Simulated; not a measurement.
# Ti3C2: properties of a relaxed candidate, part 2 of 3

Aim: for this structure of Ti3C2, see whether it has a gap, which orbitals make up the states near it and how charge is shared, tighten the relaxation, compute its phonons and get its elastic tensor.

DFT PBE, scalar-relativistic, plane waves, PAW. The steps go on from the part before.

### Step 3. Tight relaxation for the response runs, on the response runs' mesh and smearing

input.yaml

```yaml
crystal:
  lattice:
    - [1.5364052883, 0.8870440068, 7.596486]
    - [-1.5364052883, 0.8870440068, 7.596486]
    - [0.0, -1.7740880135, 7.596486]
  atoms:
    - { symbol: Ti, position: [0.436703, 0.436703, 0.436703] }
    - { symbol: Ti, position: [0.563297, 0.563297, 0.563297] }
    - { symbol: Ti, position: [0.0, 0.0, 0.0] }
    - { symbol: C, position: [0.72364, 0.72364, 0.72364] }
    - { symbol: C, position: [0.27636, 0.27636, 0.27636] }
basis:
  ecutwfc: 420
kpoints:
  mp_grid: { grid: [12, 12, 12] }
hamiltonian:
  xc: pbe
scf:
  occupations: { method: fermi_dirac, width: 0.15 }
output:
  forces: true
  stress: true
  eigenvalues: true
relax:
  adjacent_minimum: "off"
  f_tol: 0.001
  max_steps: 60
  cell: { stress_tol: 0.01 }
```

Command:

```
$ dft run input.yaml --threads 1 --pin off --max-ram 3072MiB --backend cpu --events-out ev --progress --plain --runs-dir out
```

The program printed:

```text
Warning: RAYON_NUM_THREADS=1 ignored (pool sized by the plan → 1); use --threads N
basis.fft_grid_basis auto: the FFT boxes are laid along the combinations [[1, 0, -1], [0, 1, -1], [0, 0, 1]] of the cell's own vectors, 3.073, 3.073 and 7.801 Å long. The dense box has 24×24×54 points. Along the cell's own vectors, as sized, it would have 54×54×54, 5.06 times as many. Of the 12 symmetry operations that the crystal satisfies within crystal.symmetry.tolerance (time reversal apart; of a slab, those that keep its plane) the dense box along the cell's own vectors carries 12, and the one as laid loses 8 of those. basis.fft_grid_basis: typed keeps the cell's own vectors: state it where this run's energies or levels are differenced outside the engine with another run's, or held beside a run that keeps those vectors.
band count auto-derived: 28 (N_el = 44.0; filled up to band 22; 27 by the electrons, moments and atoms)
Engine: dft, aarch64-unknown-linux-gnu
Pseudopotentials: kind: paw
Pseudopotential: Ti, paw, valence charge 12, recommended cutoff 420 eV (normal), Ti.paw
Pseudopotential: C, paw, valence charge 4, recommended cutoff 420 eV (normal), C.paw
Functional definition: PBE
  parameter kappa = 0.804
  parameter beta = 0.06672455060314922
  exchange = pbe_x(kappa = kappa, mu = beta*pi^2/3)
  correlation = pbe_c(beta = beta)
Crystal: 5 atoms, lattice volume = 62.118 Å³
Basis set: ecut = 420 eV, 1201 PW (Γ), FFT grids on a1−a3, a2−a3, a3, exchange–correlation on 48×48×108 points (8 copies of the dense FFT grid, shifted against one another)
Bands: 28, of which v1, the nominal top of the filled ones, is band 22 counted from 1 (21 counted from 0)
Symmetry: 12 space group operations
Space group: R-3m (ITA 166), of the structure as read, at distance tolerance 4.0e-5 Å
k-points: 189 of 1728
Non-local potential: Ti, projectors of the file, l = 0: 3, l = 1: 2, l = 2: 3, l = 3: 1
Non-local potential: C, projectors of the file, l = 0: 2, l = 1: 2, l = 2: 1
PAW form: soft (Blöchl's): semilocal exchange-correlation on the pseudo side does not see the compensation charge
PAW one-centre angular grid: Ti, 590 points (default); XC on 64 Gauss nodes
PAW one-centre angular grid: C, 110 points (default); XC on 64 Gauss nodes
Initial density: superposition of atomic densities (neutral atoms: chi_scale 0, normalization atom), corrected by the library's trained network
Initial wavefunctions: pseudopotential atomic-orbital guess
Functional: x = pbe(κ = 0.804, μ = 0.2195149727645171), c = pbe(β = 0.06672455060314922)
SCF iter   1: F=—  HF=-8004.466327 eV  |F-HF|=—  |Δ(HF+E_count)|=         —  Δρ=5.07e-3  dr2=1.26e-2  ethr=1.77e-3  ⟨swp⟩=4.0  Hψ=20716  notcnv=0
preconditioner: auto → Kerker (q_TF=auto, 2.576 Å⁻¹)  [metal: Δε(μ)=0.055 eV  Ē_g=5.885 eV  σ=0.150 eV  W_gap=0.09  n_scr=18 (ndim 8)  ℏωp=21.1 eV  f_vac=0.000  D(μ)=1.69/eV (n_scr^D=4)]
SCF iter   2: F=—  HF=-8004.465713 eV  |F-HF|=—  |Δ(HF+E_count)|=   6.13e-4  Δρ=3.03e-3  dr2=5.38e-3  ethr=2.87e-5  ⟨swp⟩=1.4  Hψ=6982  notcnv=0
SCF iter   3: F=—  HF=-8004.465792 eV  |F-HF|=—  |Δ(HF+E_count)|=   7.81e-5  Δρ=6.28e-4  dr2=5.06e-4  ethr=1.22e-5  ⟨swp⟩=2.3  Hψ=6140  notcnv=0
SCF iter   4: F=—  HF=-8004.465741 eV  |F-HF|=—  |Δ(HF+E_count)|=   5.06e-5  Δρ=1.79e-4  dr2=3.82e-5  ethr=1.15e-6  ⟨swp⟩=2.2  Hψ=6291  notcnv=0
SCF iter   5: F=—  HF=-8004.465711 eV  |F-HF|=—  |Δ(HF+E_count)|=   2.96e-5  Δρ=7.03e-5  dr2=5.10e-6  ethr=8.68e-8  ⟨swp⟩=2.2  Hψ=7330  notcnv=0
SCF iter   6: F=—  HF=-8004.465711 eV  |F-HF|=—  |Δ(HF+E_count)|=   4.94e-7  Δρ=2.50e-5  dr2=6.46e-7  ethr=1.16e-8  ⟨swp⟩=2.1  Hψ=7586  notcnv=0
SCF iter   7: F=-8004.465711 eV  HF=-8004.465711 eV  |F-HF|=4.02e-8  |Δ(HF+E_count)|=   7.35e-8  Δρ=5.39e-6  dr2=5.75e-8  ethr=2.27e-10  ⟨swp⟩=5.1  Hψ=19925  notcnv=0
SCF 1 converged in 7 iterations: F = -8004.465711 eV  dr2 = 5.75e-8
relax step   1: F+E_penalty+E_count = -8004.46571070 eV  Δ(F+E_penalty+E_count) = +0.000e0 eV  max|allowed force component| = 4.378e-2 eV/Å  Δτ_max = 0.0000 Å  P = +0.333 GPa  Ω = 62.118 Å³  (7 SCF iters, dr2 threshold 1.00e-7 eV, accepted)
Crystal: 5 atoms, lattice volume = 62.093 Å³
Basis set: ecut = 420 eV, 1195 PW (Γ), FFT grids on a1−a3, a2−a3, a3, exchange–correlation on 48×48×108 points (8 copies of the dense FFT grid, shifted against one another)
Initial density: handed on by an earlier stage of this run
Initial wavefunctions: those handed on with the density
iter 1 solved again at ethr=8.43e-6 eV; its pass at ethr=3.10e-3 eV (dr2=3.71e-3 eV) is discarded
SCF iter   1: F=—  HF=-8004.466167 eV  |F-HF|=—  |Δ(HF+E_count)|=         —  Δρ=1.13e-3  dr2=3.61e-3  ethr=8.43e-6  ⟨swp⟩=1.0  Hψ=23644  notcnv=0
preconditioner: auto → Kerker (q_TF=auto, 2.576 Å⁻¹)  [metal: Δε(μ)=0.055 eV  Ē_g=5.874 eV  σ=0.150 eV  W_gap=0.09  n_scr=18 (ndim 8)  ℏωp=21.1 eV  f_vac=0.000  D(μ)=1.72/eV (n_scr^D=4)]
SCF iter   2: F=—  HF=-8004.465961 eV  |F-HF|=—  |Δ(HF+E_count)|=   2.06e-4  Δρ=5.28e-4  dr2=1.08e-3  ethr=8.20e-6  ⟨swp⟩=1.0  Hψ=5292  notcnv=0
SCF iter   3: F=—  HF=-8004.465864 eV  |F-HF|=—  |Δ(HF+E_count)|=   9.69e-5  Δρ=1.10e-4  dr2=5.88e-5  ethr=2.46e-6  ⟨swp⟩=1.6  Hψ=5429  notcnv=0
SCF iter   4: F=—  HF=-8004.465816 eV  |F-HF|=—  |Δ(HF+E_count)|=   4.83e-5  Δρ=5.44e-5  dr2=4.82e-6  ethr=1.34e-7  ⟨swp⟩=2.1  Hψ=6319  notcnv=0
SCF iter   5: F=—  HF=-8004.465815 eV  |F-HF|=—  |Δ(HF+E_count)|=   1.14e-6  Δρ=2.09e-5  dr2=5.15e-7  ethr=1.10e-8  ⟨swp⟩=2.0  Hψ=6847  notcnv=0
SCF iter   6: F=-8004.465815 eV  HF=-8004.465815 eV  |F-HF|=2.33e-8  |Δ(HF+E_count)|=   9.80e-8  Δρ=6.91e-6  dr2=3.77e-8  ethr=7.21e-10  ⟨swp⟩=5.4  Hψ=21305  notcnv=0
SCF 2 converged in 6 iterations: F = -8004.465815 eV  dr2 = 3.77e-8
relax step   2: F+E_penalty+E_count = -8004.46581495 eV  Δ(F+E_penalty+E_count) = -1.043e-4 eV  max|allowed force component| = 1.762e-2 eV/Å  Δτ_max = 0.0055 Å  P = +0.080 GPa  Ω = 62.093 Å³  energy of the carried Pulay correction = +2.724e-5 eV  (6 SCF iters, dr2 threshold 3.17e-7 eV, accepted)
Crystal: 5 atoms, lattice volume = 62.166 Å³
iter 1 solved again at ethr=1.67e-6 eV; its pass at ethr=3.10e-3 eV (dr2=7.36e-4 eV) is discarded
SCF iter   1: F=—  HF=-8004.465920 eV  |F-HF|=—  |Δ(HF+E_count)|=         —  Δρ=5.05e-4  dr2=7.24e-4  ethr=1.67e-6  ⟨swp⟩=1.0  Hψ=23682  notcnv=0
preconditioner: auto → Kerker (q_TF=auto, 2.576 Å⁻¹)  [metal: Δε(μ)=0.059 eV  Ē_g=5.882 eV  σ=0.150 eV  W_gap=0.10  n_scr=18 (ndim 8)  ℏωp=21.1 eV  f_vac=0.000  D(μ)=1.71/eV (n_scr^D=4)]
SCF iter   2: F=—  HF=-8004.465888 eV  |F-HF|=—  |Δ(HF+E_count)|=   3.25e-5  Δρ=2.47e-4  dr2=2.24e-4  ethr=1.65e-6  ⟨swp⟩=1.0  Hψ=5297  notcnv=0
SCF iter   3: F=—  HF=-8004.465872 eV  |F-HF|=—  |Δ(HF+E_count)|=   1.62e-5  Δρ=4.53e-5  dr2=8.79e-6  ethr=5.09e-7  ⟨swp⟩=1.6  Hψ=5442  notcnv=0
SCF iter   4: F=—  HF=-8004.465833 eV  |F-HF|=—  |Δ(HF+E_count)|=   3.86e-5  Δρ=2.18e-5  dr2=8.28e-7  ethr=2.00e-8  ⟨swp⟩=2.0  Hψ=6083  notcnv=0
SCF iter   5: F=—  HF=-8004.465833 eV  |F-HF|=—  |Δ(HF+E_count)|=   1.57e-7  Δρ=1.10e-5  dr2=1.09e-7  ethr=1.88e-9  ⟨swp⟩=2.0  Hψ=7104  notcnv=0
SCF iter   6: F=-8004.465833 eV  HF=-8004.465833 eV  |F-HF|=5.22e-9  |Δ(HF+E_count)|=   2.25e-8  Δρ=2.94e-6  dr2=8.24e-9  ethr=7.46e-11  ⟨swp⟩=4.6  Hψ=17857  notcnv=0
SCF 3 converged in 6 iterations: F = -8004.465833 eV  dr2 = 8.24e-9
relax step   3: F+E_penalty+E_count = -8004.46583292 eV  Δ(F+E_penalty+E_count) = -1.797e-5 eV  max|allowed force component| = 1.437e-3 eV/Å  Δτ_max = 0.0029 Å  P = +0.021 GPa  Ω = 62.166 Å³  energy of the carried Pulay correction = -5.334e-5 eV  (6 SCF iters, dr2 threshold 3.28e-8 eV, accepted)
Crystal: 5 atoms, lattice volume = 62.173 Å³
iter 1 solved again at ethr=9.79e-10 eV; its pass at ethr=3.10e-3 eV (dr2=4.31e-7 eV) is discarded
SCF iter   1: F=—  HF=-8004.465856 eV  |F-HF|=—  |Δ(HF+E_count)|=         —  Δρ=2.24e-5  dr2=4.11e-7  ethr=9.79e-10  ⟨swp⟩=2.1  Hψ=28087  notcnv=0
preconditioner: auto → Kerker (q_TF=auto, 2.576 Å⁻¹)  [metal: Δε(μ)=0.062 eV  Ē_g=5.879 eV  σ=0.150 eV  W_gap=0.10  n_scr=18 (ndim 8)  ℏωp=21.1 eV  f_vac=0.000  D(μ)=1.71/eV (n_scr^D=4)]
SCF iter   2: F=—  HF=-8004.465825 eV  |F-HF|=—  |Δ(HF+E_count)|=   3.04e-5  Δρ=8.04e-6  dr2=5.23e-8  ethr=9.35e-10  ⟨swp⟩=2.0  Hψ=6921  notcnv=0
SCF iter   3: F=—  HF=-8004.465825 eV  |F-HF|=—  |Δ(HF+E_count)|=   8.05e-9  Δρ=2.69e-6  dr2=5.96e-9  ethr=1.19e-10  ⟨swp⟩=2.0  Hψ=6905  notcnv=0
iter 4 did not close the SCF: its close was put off for the readings that it lacked (scf_convergence_deferred on its scf_iter line)
SCF iter   4: F=-8004.465825 eV  HF=-8004.465825 eV  |F-HF|=3.80e-10  |Δ(HF+E_count)|=  9.86e-10  Δρ=7.45e-7  dr2=6.39e-10  ethr=1.35e-11  ⟨swp⟩=2.0  Hψ=7099  notcnv=0
iter 5 did not close the SCF: its close was put off for the readings that it lacked (scf_convergence_deferred on its scf_iter line)
SCF iter   5: F=-8004.465825 eV  HF=-8004.465825 eV  |F-HF|=9.28e-11  |Δ(HF+E_count)|=  1.29e-10  Δρ=2.51e-7  dr2=1.09e-10  ethr=1.45e-12  ⟨swp⟩=2.1  Hψ=6863  notcnv=0
SCF iter   6: F=-8004.465825 eV  HF=-8004.465825 eV  |F-HF|=2.73e-12  |Δ(HF+E_count)|=  1.36e-11  Δρ=7.17e-8  dr2=4.16e-12  ethr=1.00e-12  ⟨swp⟩=2.0  Hψ=13182  notcnv=0
SCF 4 converged in 6 iterations: F = -8004.465825 eV  dr2 = 4.16e-12
relax step   4: F+E_penalty+E_count = -8004.46582525 eV  Δ(F+E_penalty+E_count) = +7.672e-6 eV  max|allowed force component| = 5.139e-4 eV/Å  Δτ_max = 0.0001 Å  P = +0.002 GPa  Ω = 62.173 Å³  energy of the carried Pulay correction = -6.175e-5 eV  (6 SCF iters, dr2 threshold 2.70e-9 eV, accepted)
Initial wavefunctions: pseudopotential atomic-orbital guess (no wavefunctions were taken with the density)
iter 1 solved again at ethr=1.19e-7 eV; its pass at ethr=3.10e-3 eV (dr2=5.24e-5 eV) is discarded
SCF iter   1: F=—  HF=-8004.465918 eV  |F-HF|=—  |Δ(HF+E_count)|=         —  Δρ=2.58e-5  dr2=9.83e-9  ethr=1.19e-7  ⟨swp⟩=3.1  Hψ=31904  notcnv=0
eigensolver tolerance schedule: the retry pair's looser diagonalisation over-reported the residual by 5327.77 of it (diagonalisation noise at 0.26 of the residual, at the tolerance the schedule requests for it); recorded, not acted on — ethr = c·dr2/N_el stays at c = 1.0e-1
preconditioner: auto → Kerker (q_TF=auto, 2.576 Å⁻¹)  [metal: Δε(μ)=0.062 eV  Ē_g=5.880 eV  σ=0.150 eV  W_gap=0.10  n_scr=18 (ndim 8)  ℏωp=21.1 eV  f_vac=0.000  D(μ)=1.71/eV (n_scr^D=4)]
SCF iter   2: F=—  HF=-8004.465888 eV  |F-HF|=—  |Δ(HF+E_count)|=   2.95e-5  Δρ=1.31e-5  dr2=2.46e-9  ethr=2.24e-11  ⟨swp⟩=3.0  Hψ=10382  notcnv=0
SCF iter   3: F=—  HF=-8004.465889 eV  |F-HF|=—  |Δ(HF+E_count)|=   3.50e-7  Δρ=1.09e-6  dr2=1.50e-10  ethr=5.60e-12  ⟨swp⟩=2.5  Hψ=6802  notcnv=0
SCF iter   4: F=—  HF=-8004.465889 eV  |F-HF|=—  |Δ(HF+E_count)|=   1.82e-9  Δρ=1.45e-7  dr2=9.59e-12  ethr=1.00e-12  ⟨swp⟩=2.4  Hψ=6659  notcnv=0
iter 5 did not close the SCF: its close was put off for the readings that it lacked (scf_convergence_deferred on its scf_iter line)
SCF iter   5: F=-8004.465889 eV  HF=-8004.465889 eV  |F-HF|=9.09e-13  |Δ(HF+E_count)|=  9.09e-13  Δρ=4.30e-8  dr2=9.30e-13  ethr=1.00e-12  ⟨swp⟩=1.0  Hψ=5292  notcnv=0
iter 6 did not close the SCF: its close was put off for the readings that it lacked (scf_convergence_deferred on its scf_iter line)
SCF iter   6: F=-8004.465889 eV  HF=-8004.465889 eV  |F-HF|=0.00e0  |Δ(HF+E_count)|=  9.09e-13  Δρ=1.07e-8  dr2=1.30e-13  ethr=1.00e-12  ⟨swp⟩=1.0  Hψ=5292  notcnv=0
iter 7 did not close the SCF: its close was put off for the readings that it lacked (scf_convergence_deferred on its scf_iter line)
SCF iter   7: F=-8004.465889 eV  HF=-8004.465889 eV  |F-HF|=9.09e-13  |Δ(HF+E_count)|=  9.09e-13  Δρ=2.92e-9  dr2=8.80e-15  ethr=1.00e-12  ⟨swp⟩=1.0  Hψ=5292  notcnv=0
iter 8 did not close the SCF: its close was put off for the readings that it lacked (scf_convergence_deferred on its scf_iter line)
SCF iter   8: F=-8004.465889 eV  HF=-8004.465889 eV  |F-HF|=9.09e-13  |Δ(HF+E_count)|=  2.73e-12  Δρ=1.77e-9  dr2=1.06e-15  ethr=1.00e-12  ⟨swp⟩=1.0  Hψ=5292  notcnv=0
SCF iter   9: F=-8004.465889 eV  HF=-8004.465889 eV  |F-HF|=0.00e0  |Δ(HF+E_count)|=  1.82e-12  Δρ=6.96e-10  dr2=1.59e-16  ethr=1.00e-12  ⟨swp⟩=1.3  Hψ=11439  notcnv=0
SCF 5 converged in 9 iterations: F = -8004.465889 eV  dr2 = 1.59e-16
relax step   5: F+E_penalty+E_count = -8004.46588872 eV  Δ(F+E_penalty+E_count) = -6.347e-5 eV  max|allowed force component| = 5.191e-4 eV/Å  Δτ_max = 0.0000 Å  P = +0.003 GPa  Ω = 62.173 Å³  stress off target by 7.44e-3 GPa  SCF on the basis re-selected at this cell (its energy is not comparable with the rows above)  (9 SCF iters)
basis re-selected at this cell: Δ(F+E_penalty+E_count) = -6.347e-5 eV, ΔP = +0.001 GPa vs the last step (what re-selecting the basis moved, of the pressure what is left beyond the Pulay correction that the steps carried, after the strain that the cell walked since its last selection, with what the two solves' SCF thresholds leave and, on support functions, any second-order correction that the steps lacked; it is no measure of the basis error at this ecutwfc). This SCF's stress stands 7.44e-3 GPa from its target on what of the cell is left free (relax.cell.stress_tol is 1.00e-2 GPa) and its largest allowed force component is 5.19e-4 eV/Å (relax.f_tol is 1.00e-3 eV/Å): within both
SCF converged after 9 iterations
Free energy (F): -8004.465889 eV
Harris-Foulkes:  -8004.465889 eV  (|F-HF|=0.00e0)
Internal energy: -8004.324860 eV  (E = F + TS)
E sigma→0 (E₀):  -8004.395374 eV
Entropy (-TS):   -0.141029 eV (-28.206 meV/atom)
Fermi energy:    13.332801 eV
--- Per-component energies (eV) ---
  E_band       = -434.586299
  E_kinetic    = 998.267352
  E_local      = -2909.848374  (includes V_loc(G=0)·N_el)
  E_nonlocal   = 73.107958
  E_hartree    = 1208.081800
  E_xc         = -392.081294
  E_vxc        = -489.820200  (∫ρ·V_xc dr)
  E_paw        = -3338.843296  (= ΣΔE_a)
  E_vpaw       = -522.457040  (= ΣTr[D̂ρ^β])
  E_aug_tail   = 0.000406  (compensation charges beyond the density's cutoff)
  E_ewald      = -3643.009411
  E_smearing   = -0.141029  (= −TS)
  E_closure    = -0.000000  (closes the sum)
  Σ components = -8004.465889   (vs F -8004.465889, Δ=0.00e0)
--- Forces (eV/Å), atoms counted from 1 ---
  atom   1  Ti    -0.00000000     0.00000000     0.00042581
  atom   2  Ti     0.00000000    -0.00000000    -0.00042581
  atom   3  Ti     0.00000000    -0.00000000     0.00000000
  atom   4  C      0.00000000    -0.00000000    -0.00051910
  atom   5  C     -0.00000000     0.00000000     0.00051910
  max |Σ_I F_I| component: 9.25e-18 eV/Å
--- Stress (GPa, compression-positive) ---
        0.007442       0.000000       0.000000
        0.000000       0.007442      -0.000000
       -0.000000      -0.000000      -0.004960
  P = ⅓ Tr σ = 0.0033 GPa (0.033 kbar)
--- Band table (eV; the first three rows and the last of 189) ---
  k-point 0: bands = ["-43.5403", "-43.5067", "-43.3758", "-20.0133", "-20.0098", "-19.6057", "-19.6057", "-19.5833", "-19.5833", "-19.5428", "-19.4644", "-19.4644", "1.3188", "2.8528", "7.5059", "10.3991", "10.3991", "10.5725", "11.2850", "11.5674", "11.5674", "13.6613", "13.8370", "13.8370", "14.7319", "14.7319", "14.9586", "14.9586"]
  k-point 1: bands = ["-43.5366", "-43.5038", "-43.3733", "-20.0191", "-19.9936", "-19.6298", "-19.6127", "-19.6114", "-19.5904", "-19.5390", "-19.4856", "-19.4679", "1.4361", "2.8964", "7.6634", "10.1168", "10.4437", "10.7520", "10.9651", "11.5370", "11.6552", "13.5987", "13.7001", "13.9472", "14.6325", "14.6427", "14.9927", "15.0907"]
  k-point 2: bands = ["-43.5265", "-43.4957", "-43.3664", "-20.0195", "-19.9664", "-19.6950", "-19.6792", "-19.6270", "-19.6095", "-19.5446", "-19.5385", "-19.4778", "1.7671", "3.0103", "8.0955", "9.7169", "10.3922", "10.5426", "10.8644", "11.4564", "11.6785", "13.1408", "13.7242", "14.2559", "14.3585", "14.6460", "15.1044", "15.2292"]
  k-point 188: bands = ["-43.5300", "-43.5188", "-43.3740", "-20.1401", "-19.8153", "-19.6108", "-19.6001", "-19.6001", "-19.5897", "-19.5897", "-19.4636", "-19.4636", "1.3875", "2.7251", "7.8847", "9.6995", "10.4044", "10.4044", "11.5466", "11.5466", "11.7194", "13.8135", "13.8135", "13.9110", "14.8271", "14.8271", "15.0670", "15.0670"]
--- Relaxed structure (4 steps of the walk, 4 accepted, 1 SCFs on fresh bases) ---
  F+E_penalty+E_count = -8004.46588872 eV   max|allowed force component| = 5.191e-4 eV/Å   (the final SCF, on the basis selected at the relaxed cell)
  cell:  # Å, volume = 62.1733 Å³
    - [1.537113138977345, 0.8874526845801467, 7.59628582746154]
    - [-1.537113138977345, 0.8874526845801467, 7.59628582746154]
    - [8.36760413840267e-33, -1.7749053691102947, 7.59628582746738]
  atoms:
    - { symbol: Ti, position: [0.4368158496481437, 0.4368158496481437, 0.4368158496481437] }
    - { symbol: Ti, position: [0.5631841503518563, 0.5631841503518563, 0.5631841503518562] }
    - { symbol: Ti, position: [-1.094218649991563e-20, -1.0942186499915529e-20, -1.0942186500399077e-20] }
    - { symbol: C, position: [0.7237017396531722, 0.7237017396531722, 0.7237017396531721] }
    - { symbol: C, position: [0.2762982603468275, 0.2762982603468275, 0.2762982603468275] }
```

Wall time 1.7 min (1 thread of Arm Neoverse V1, shared host); peak memory 0.53 GiB.

Step by step:

```
step  E - E(step 1) (eV/cell)  largest force component (eV/Å)  pressure (GPa)  volume (Å³)
   1                   0.0000                          0.0438            0.33        62.12
   2                  -0.0001                          0.0176            0.08        62.09
   3                  -0.0001                          0.0014            0.02        62.17
   4                  -0.0001                          0.0005            0.00        62.17
   5                  -0.0002                          0.0005            0.00        62.17
```

Step 1 is the start. Step 5 repeats the geometry before it on a plane-wave basis chosen anew for that cell, so its energy need not be comparable with the rows above.

Lengths and angles in the start's conventional setting:

|  | before | after | change |
| --- | --- | --- | --- |
| a (Å) | 3.073 | 3.074 | 0.0 % |
| b (Å) | 3.073 | 3.074 | 0.0 % |
| c (Å) | 22.789 | 22.789 | 0.0 % |
| volume (Å³/atom) | 12.42 | 12.43 | +0.1 % |
| shortest distance (Å) | 2.065 | 2.067 | +0.1 % |
| space group (0.01 Å) | R-3m | R-3m | same |

The run keeps the 12 symmetry operations of the start, so it could not have lowered the symmetry.

### Step 4. Changed: xc revpbe, ecutwfc left out

input.yaml

```yaml
crystal:
  lattice:
    - [1.537113139, 0.8874526846, 7.5962858275]
    - [-1.537113139, 0.8874526846, 7.5962858275]
    - [0.0, -1.7749053691, 7.5962858275]
  atoms:
    - { symbol: Ti, position: [0.4368158496, 0.4368158496, 0.4368158496] }
    - { symbol: Ti, position: [0.5631841504, 0.5631841504, 0.5631841504] }
    - { symbol: Ti, position: [0.0, 0.0, 0.0] }
    - { symbol: C, position: [0.7237017397, 0.7237017397, 0.7237017397] }
    - { symbol: C, position: [0.2762982603, 0.2762982603, 0.2762982603] }
kpoints:
  mp_grid: { grid: [12, 12, 12] }
hamiltonian:
  xc: revpbe
scf:
  occupations: { method: fermi_dirac, width: 0.15 }
output:
  forces: true
  eigenvalues: true
  stress: true
```

Command:

```
$ dft run input.yaml --threads 1 --pin off --max-ram 3072MiB --backend cpu --events-out ev --progress --plain --runs-dir out
```

The program printed, cut to the lines that bear on the results:

```text
Warning: RAYON_NUM_THREADS=1 ignored (pool sized by the plan → 1); use --threads N
[...]
band count auto-derived: 28 (N_el = 44.0; filled up to band 22; 27 by the electrons, moments and atoms)
[...]
[... 3 set-up lines as earlier in the session ...]
Functional definition: revPBE
[...]
  atom   2  Ti     0.00000000    -0.00000000    -0.10115292
  atom   3  Ti    -0.00000000     0.00000000     0.00000000
  atom   4  C     -0.00000000    -0.00000000    -0.01304736
  atom   5  C     -0.00000000     0.00000000     0.01304736
[...]
--- Stress (GPa, compression-positive) ---
        2.725623       0.000000       0.000000
        0.000000       2.725623      -0.000000
        0.000000      -0.000000       2.720374
  P = ⅓ Tr σ = 2.7239 GPa (27.239 kbar)
--- Band table (eV; the first three rows and the last of 189) ---
[...]
```

It took 17 s on 1 thread of Arm Neoverse V1, shared host; peak memory 0.51 GiB.

| run | ending | energy change | pressure (GPa) | gap (eV) | force (eV/Å) | cycles | time |
| --- | --- | --- | --- | --- | --- | --- | --- |
| step 3 | converged | - | 0.0 | 0.00 | 0.00 | 34 | 1.7 min |
| variant | converged | not comparable | 2.7 | 0.00 | 0.10 | 7 | 17 s |

A change of functional puts the total energy on another scale; the pressure goes from 0.0 to 2.7 GPa and the largest force goes from 0.00 to 0.10 eV/Å. At this fixed cell a higher pressure means that this functional prefers a larger volume than the reference.

[end of part 2 of 3]
